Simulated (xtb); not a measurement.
**HfHIOF2 (SMILES [OH][Hf]([F])([F])[I]) at GFN2-xTB**

We compute an optimisation with harmonic vibrations of HfHIOF2. 

The calculation is run with xtb 6.7.1 later snapshot.

3 further runs of the same task are left out: 3 set aside as unsound or not needed.

## Step 1: Starting point

The species is HfHIOF2 (6 atoms), meant as a singlet with charge 0. As SMILES, `[OH][Hf]([F])([F])[I]`. The shape comes from a force field and isn't a relaxed structure. This is one conformer, not always the lowest. The run starts from this shape.

Bond lengths: O1–Hf2 1.919 Å, Hf2–F3 1.350 Å, Hf2–F4 2.265 Å, Hf2–I5 2.570 Å, O1–H6 1.014 Å. Angles: O1–Hf2–F3 93.7°, O1–Hf2–F4 105.7°, O1–Hf2–I5 91.2°, F3–Hf2–F4 95.2°, F3–Hf2–I5 112.1°, F4–Hf2–I5 147.1°, Hf2–O1–H6 96.4°.

## Step 2: An optimisation with harmonic vibrations at GFN2-xTB

Contents of xtb.inp:

```
$chrg 0
$spin 0
$end
```

Contents of input.xyz:

```xyz
6

O     -0.46210     1.23190     0.40790
Hf     0.35140    -0.41850    -0.13760
F      1.44680    -0.23330     0.63020
F     -0.55840    -2.01570     1.18610
I      0.68320     0.47400    -2.52520
H     -1.41880     0.89760     0.39250
```

Run with:

```
xtb input.xyz --json --ohess --input xtb.inp --gfn 2 --parallel 1 > input.out 2> xtb.err
```

The program printed:

```text
* xtb version 6.7.1
   ID    Z sym.   atoms
    1    8 O      1
    2   72 Hf     2
    3    9 F      3, 4
    4   53 I      5
    5    1 H      6

           -------------------------------------------------
          |                Calculation Setup                |
           -------------------------------------------------

          program call               : xtb input.xyz --json --ohess --input xtb.inp --gfn 2 --parallel 1
          coordinate file            : input.xyz
          omp threads                :                     1

           -------------------------------------------------
          |                 G F N 2 - x T B                 |
           -------------------------------------------------

      * Hamiltonian:
        H0-scaling (s, p, d)           1.850000    2.230000    2.230000
        zeta-weighting                 0.500000
      * Dispersion:
        s8                             2.700000
        a1                             0.520000
        a2                             5.000000
        s9                             5.000000
      * Repulsion:
        kExp                           1.500000    1.000000
        rExp                           1.000000
      * Coulomb:
        alpha                          2.000000
        third order                    shell-resolved
        anisotropic                    true
        a3                             3.000000
        a5                             4.000000
        cn-shift                       1.200000
        cn-exp                         4.000000
        max-rad                        5.000000

          ...................................................
          :                      SETUP                      :
          :.................................................:
          :  # basis functions                  33          :
          :  # atomic orbitals                  31          :
          :  # shells                           13          :
          :  # electrons                        32          :
          :  max. iterations                   250          :
          :  Hamiltonian                  GFN2-xTB          :
          :  restarted?                      false          :
          :  GBSA solvation                  false          :
          :  PC potential                    false          :
          :  electronic temp.          300.0000000     K    :
          :  accuracy                    1.0000000          :
          :  -> integral cutoff          0.2500000E+02      :
          :  -> integral neglect         0.1000000E-07      :
          :  -> SCF convergence          0.1000000E-05 Eh   :
          :  -> wf. convergence          0.1000000E-03 e    :
          :  Broyden damping             0.4000000          :
          :  net charge                          0          :
          :  unpaired electrons                  0          :
          ...................................................

 iter      E             dE          RMSdq      gap      omega  full diag
   1     -6.7296895 -0.672969E+01  0.370E+01    0.53       0.0  T
   2      6.1654883  0.128952E+02  0.561E+01    0.24       1.0  T
   3    -17.3596319 -0.235251E+02  0.213E+01    9.91       1.0  T
[... 22 lines of this table left out ...]
  26    -19.6513222  0.100400E-10  0.160E-04    4.14     254.5  T

   *** convergence criteria satisfied after 26 iterations ***

         #    Occupation            Energy/Eh            Energy/eV
      -------------------------------------------------------------
         1        2.0000           -0.9330558             -25.3897
       ...           ...                  ...                  ...
        10        2.0000           -0.4942658             -13.4497
        11        2.0000           -0.4878639             -13.2755
        12        2.0000           -0.4854397             -13.2095
[... 8 lines of this table left out ...]
        21                         -0.2295985              -6.2477
       ...                                ...                  ...
        31                          1.2333379              33.5608
      -------------------------------------------------------------
                  HL-Gap            0.1521297 Eh            4.1397 eV
             Fermi-level           -0.3793870 Eh          -10.3236 eV

 SCC (total)                   0 d,  0 h,  0 min,  0.006 sec
 SCC setup                      ...        0 min,  0.000 sec (  0.971%)
 Dispersion                     ...        0 min,  0.000 sec (  0.375%)
 classical contributions        ...        0 min,  0.000 sec (  0.089%)
 integral evaluation            ...        0 min,  0.001 sec ( 10.222%)
 iterations                     ...        0 min,  0.005 sec ( 71.797%)
 molecular gradient             ...        0 min,  0.001 sec ( 15.482%)
 printout                       ...        0 min,  0.000 sec (  0.892%)

[... 3 lines left out ...]
         :: total energy             -19.295511040185 Eh    ::
[... 32 lines left out ...]
          :   energy convergence         0.5000000E-05 Eh   :
          :   grad. convergence          0.1000000E-02 Eh/α :
[... 26 lines left out ...]
 * total energy  :   -19.2955110 Eh     change       -0.2446043E-10 Eh
[... 16 lines left out ...]
 * total energy  :   -19.5760130 Eh     change       -0.2805019E+00 Eh
[... 16 lines left out ...]
 * total energy  :   -19.5958218 Eh     change       -0.1980883E-01 Eh
[... 16 lines left out ...]
 * total energy  :   -19.6151761 Eh     change       -0.1935429E-01 Eh
[... 16 lines left out ...]
 * total energy  :   -19.6261765 Eh     change       -0.1100041E-01 Eh
[... 16 lines left out ...]
 * total energy  :   -19.6325079 Eh     change       -0.6331428E-02 Eh
[... 16 lines left out ...]
 * total energy  :   -19.6365965 Eh     change       -0.4088546E-02 Eh
[... 16 lines left out ...]
 * total energy  :   -19.6396261 Eh     change       -0.3029647E-02 Eh
[... 16 lines left out ...]
 * total energy  :   -19.6404302 Eh     change       -0.8040108E-03 Eh
[... 16 lines left out ...]
 * total energy  :   -19.6408145 Eh     change       -0.3843705E-03 Eh
[... 16 lines left out ...]
 * total energy  :   -19.6410884 Eh     change       -0.2738424E-03 Eh
[... 16 lines left out ...]
 * total energy  :   -19.6407011 Eh     change        0.3873019E-03 Eh
[... 16 lines left out ...]
 * total energy  :   -19.6415957 Eh     change       -0.8946131E-03 Eh
[... 16 lines left out ...]
 * total energy  :   -19.6417543 Eh     change       -0.1586411E-03 Eh
[... 16 lines left out ...]
 * total energy  :   -19.6417926 Eh     change       -0.3826754E-04 Eh
[... 16 lines left out ...]
 * total energy  :   -19.6421082 Eh     change       -0.3156569E-03 Eh
[... 16 lines left out ...]
 * total energy  :   -19.6422314 Eh     change       -0.1231839E-03 Eh
[... 16 lines left out ...]
 * total energy  :   -19.6424298 Eh     change       -0.1983498E-03 Eh
[... 16 lines left out ...]
 * total energy  :   -19.6426208 Eh     change       -0.1910365E-03 Eh
[... 16 lines left out ...]
 * total energy  :   -19.6427410 Eh     change       -0.1202180E-03 Eh
[... 27 lines left out ...]
 * total energy  :   -19.6427290 Eh     change        0.1201803E-04 Eh
[... 16 lines left out ...]
 * total energy  :   -19.6431753 Eh     change       -0.4462412E-03 Eh
[... 16 lines left out ...]
 * total energy  :   -19.6404052 Eh     change        0.2770037E-02 Eh
[... 16 lines left out ...]
 * total energy  :   -19.6433851 Eh     change       -0.2979922E-02 Eh
[... 16 lines left out ...]
 * total energy  :   -19.6434460 Eh     change       -0.6088405E-04 Eh
[... 16 lines left out ...]
 * total energy  :   -19.6434551 Eh     change       -0.9078057E-05 Eh
[... 16 lines left out ...]
 * total energy  :   -19.6435382 Eh     change       -0.8306643E-04 Eh
[... 18 lines left out ...]
 * total energy  :   -19.6435604 Eh     change       -0.2224070E-04 Eh
[... 16 lines left out ...]
 * total energy  :   -19.6435980 Eh     change       -0.3763144E-04 Eh
[... 16 lines left out ...]
 * total energy  :   -19.6436265 Eh     change       -0.2847565E-04 Eh
[... 16 lines left out ...]
 * total energy  :   -19.6436411 Eh     change       -0.1453854E-04 Eh
[... 18 lines left out ...]
 * total energy  :   -19.6436483 Eh     change       -0.7248610E-05 Eh
[... 16 lines left out ...]
 * total energy  :   -19.6436542 Eh     change       -0.5859214E-05 Eh
[... 17 lines left out ...]
 * total energy  :   -19.6436554 Eh     change       -0.1259638E-05 Eh
[... 4 lines left out ...]
   *** GEOMETRY OPTIMIZATION CONVERGED AFTER 34 ITERATIONS ***
[... 2 lines left out ...]
 total energy gain   :        -0.3481444 Eh     -218.4639 kcal/mol
[... 15 lines left out ...]
 final structure:
[... 30 lines left out ...]
          |                Final Singlepoint                |
[... 18 lines left out ...]
          :  -> SCF convergence          0.1000000E-05 Eh   :
          :  -> wf. convergence          0.1000000E-03 e    :
[... 10 lines left out ...]
   *** convergence criteria satisfied after 3 iterations ***
[... 28 lines left out ...]
         :: total energy             -19.643655422195 Eh    ::
[... 23 lines left out ...]
writing file <hessian>, containing the non-mass-weighted Hessian matrix in atomic units (Eₕ/Bohr²).
[... 56 lines left out ...]
molecular dipole:
[... 9 lines left out ...]
           -------------------------------------------------
          |                Geometry Summary                 |
           -------------------------------------------------

      molecular mass/u    :      360.3936026
   center of mass at/Å    :        0.4520717      -0.2371966      -0.9664894
  moments of inertia/u·Å² :        0.1587404E+03   0.7670873E+03   0.7712068E+03
rotational constants/cm⁻¹ :        0.1061962E+00   0.2197616E-01   0.2185877E-01

 * 5 selected distances

     #   Z          #   Z                                           value/Å
     1   8          2  72                                         1.8467031
     2  72          3   9                                         1.8399437
     2  72          4   9                                         1.8401286
     2  72          5  53                                         2.6805856 (max)
     1   8          6   1                                         0.9621208 (min)

 * 4 distinct bonds (by element types)

   Z      Z             #   av. dist./Å        max./Å        min./Å
   1 H    8 O           1     0.9621208     0.9621208     0.9621208
Molecule has the following symmetry elements: (sigma)
It seems to be the Cs point group
   8 O   72 Hf          1     1.8467031     1.8467031     1.8467031
   9 F   72 Hf          2     1.8400362     1.8401286     1.8399437
  53 I   72 Hf          1     2.6805856     2.6805856     2.6805856

           -------------------------------------------------
          |               Frequency Printout                |
           -------------------------------------------------
 projected vibrational frequencies (cm⁻¹)
eigval :       -0.00    -0.00    -0.00    -0.00     0.00     0.00
eigval :       74.68    75.48    89.20   107.63   131.07   230.50
eigval :      302.69   446.80   474.47   495.22   568.22  3591.35
 reduced masses (amu)
    1:     30.61    2:     37.22    3:     35.49    4:     22.41    5:     41.04    6:     37.29
    7:      8.88    8:      9.34    9:      4.38   10:      8.23   11:     18.83   12:     59.14
   13:      1.38   14:      1.40   15:      8.73   16:     21.06   17:      6.33   18:      1.07
 IR intensities (km·mol⁻¹)
    1:      1.09    2:      0.93    3:      0.06    4:      1.87    5:      0.43    6:      0.04
    7:     13.30    8:      8.64    9:      3.66   10:     74.86   11:     29.46   12:     19.65
   13:    179.19   14:    110.25   15:     20.51   16:     66.69   17:    174.20   18:     14.43
 Raman intensities (Ä⁴*amu⁻¹)
    1:      0.00    2:      0.00    3:      0.00    4:      0.00    5:      0.00    6:      0.00
    7:      0.00    8:      0.00    9:      0.00   10:      0.00   11:      0.00   12:      0.00
   13:      0.00   14:      0.00   15:      0.00   16:      0.00   17:      0.00   18:      0.00
 output can be read by thermo (or use thermo option).
 writing <g98.out> molden fake output.
 recommended (thermochemical) frequency scaling factor: 1.0
           -------------------------------------------------
          |             Thermodynamic Functions             |
           -------------------------------------------------

cs  symmetry found (for desy threshold:  0.10E+00) used in thermo

          ...................................................
          :                      SETUP                      :
          :.................................................:
          :  # frequencies                          12      :
          :  # imaginary freq.                       0      :
          :  linear?                             false      :
          :  only rotor calc.                    false      :
          :  symmetry                               cs      :
          :  rotational number                       1      :
          :  scaling factor                  1.0000000      :
          :  rotor cutoff                   50.0000000 cm⁻¹ :
          :  imag. cutoff                  -20.0000000 cm⁻¹ :
          :.................................................:

    mode    ω/cm⁻¹     T·S(HO)/kcal·mol⁻¹    T·S(FR)/kcal·mol⁻¹   T·S(vib)
   ------------------------------------------------------------------------
       1     74.68    -1.20034 ( 83.27%)    -0.93757 ( 16.73%)    -1.15638
       2     75.48    -1.19410 ( 83.86%)    -0.93442 ( 16.14%)    -1.15218
       3     89.20    -1.09648 ( 91.01%)    -0.88498 (  8.99%)    -1.07748
       4    107.63    -0.98722 ( 95.55%)    -0.82934 (  4.45%)    -0.98019
       5    131.07    -0.87367 ( 97.93%)    -0.77100 (  2.07%)    -0.87154
       6    230.50    -0.55904 ( 99.78%)    -0.60379 (  0.22%)    -0.55914
   ------------------------------------------------------------------------

   temp. (K)  partition function   enthalpy   heat capacity  entropy
                                   cal/mol     cal/K/mol   cal/K/mol   J/K/mol
 298.15  VIB   468.                 3493.251     17.782     23.554
         ROT  0.740E+06              888.727      2.981     29.837
         INT  0.347E+09             4381.979     20.762     53.391
         TR   0.209E+27             1481.212      4.968     43.539
         TOT                        5863.1910    25.7305    96.9308   405.5586

       T/K    H(0)-H(T)+PV         H(T)/Eh          T*S/Eh         G(T)/Eh
   ------------------------------------------------------------------------
    298.15    0.934359E-02    0.243506E-01    0.460550E-01   -0.217044E-01
   ------------------------------------------------------------------------

         :::::::::::::::::::::::::::::::::::::::::::::::::::::
         ::                  THERMODYNAMIC                  ::
         :::::::::::::::::::::::::::::::::::::::::::::::::::::
         :: total free energy         -19.665359791603 Eh   ::
         ::.................................................::
         :: total energy              -19.643655422192 Eh   ::
         :: zero point energy           0.015007011097 Eh   ::
         :: G(RRHO) w/o ZPVE           -0.036711380507 Eh   ::
         :: G(RRHO) contrib.           -0.021704369410 Eh   ::
         :::::::::::::::::::::::::::::::::::::::::::::::::::::

optimized geometry written to: xtbopt.xyz

           -------------------------------------------------
          | TOTAL ENERGY              -19.643655422192 Eh   |
          | TOTAL ENTHALPY            -19.619304821471 Eh   |
          | TOTAL FREE ENERGY         -19.665359791603 Eh   |
          | GRADIENT NORM               0.000222089350 Eh/α |
          | HOMO-LUMO GAP               4.794990565184 eV   |
           -------------------------------------------------

------------------------------------------------------------------------
------------------------------------------------------------------------
 total:
 * wall-time:     0 d,  0 h,  0 min,  0.219 sec
 *  cpu-time:     0 d,  0 h,  0 min,  0.219 sec
 * ratio c/w:     1.000 speedup
 SCF:
 * wall-time:     0 d,  0 h,  0 min,  0.006 sec
 *  cpu-time:     0 d,  0 h,  0 min,  0.006 sec
 * ratio c/w:     1.000 speedup
 ANC optimizer:
 * wall-time:     0 d,  0 h,  0 min,  0.106 sec
 *  cpu-time:     0 d,  0 h,  0 min,  0.106 sec
 * ratio c/w:     1.000 speedup
 analytical hessian:
 * wall-time:     0 d,  0 h,  0 min,  0.099 sec
 *  cpu-time:     0 d,  0 h,  0 min,  0.099 sec
 * ratio c/w:     1.000 speedup
```

Standard error:

```text
normal termination of xtb
```

Wall time 0.23 s (1 thread of Arm Neoverse V2, shared host).

## Step 3: Outcome

At GFN2-xTB:

```
                      quantity         value
       total energy at the end  -19.64366 Eh
                 dipole moment        5.85 D
                   HOMO energy     -12.80 eV
                   LUMO energy      -8.00 eV
                 HOMO–LUMO gap       4.79 eV
             dispersion energy  -8.66 kJ/mol
mean polarisability (D4 model)    74.7 bohr³
    lowest harmonic wavenumber       75 cm⁻¹
   highest harmonic wavenumber     3591 cm⁻¹
             zero-point energy   39.4 kJ/mol
```

At the final geometry: Bond lengths: O1–Hf2 1.847 Å, Hf2–F3 1.840 Å, Hf2–F4 1.840 Å, Hf2–I5 2.681 Å, O1–H6 0.962 Å. Angles: O1–Hf2–F3 107.1°, O1–Hf2–F4 106.6°, O1–Hf2–I5 121.3°, F3–Hf2–F4 105.4°, F3–Hf2–I5 107.6°, F4–Hf2–I5 107.8°, Hf2–O1–H6 119.8°. All 12 modes are real, so the shape is a minimum at this level. Mulliken charges run from -0.61 on O1 to +1.23 on Hf2.
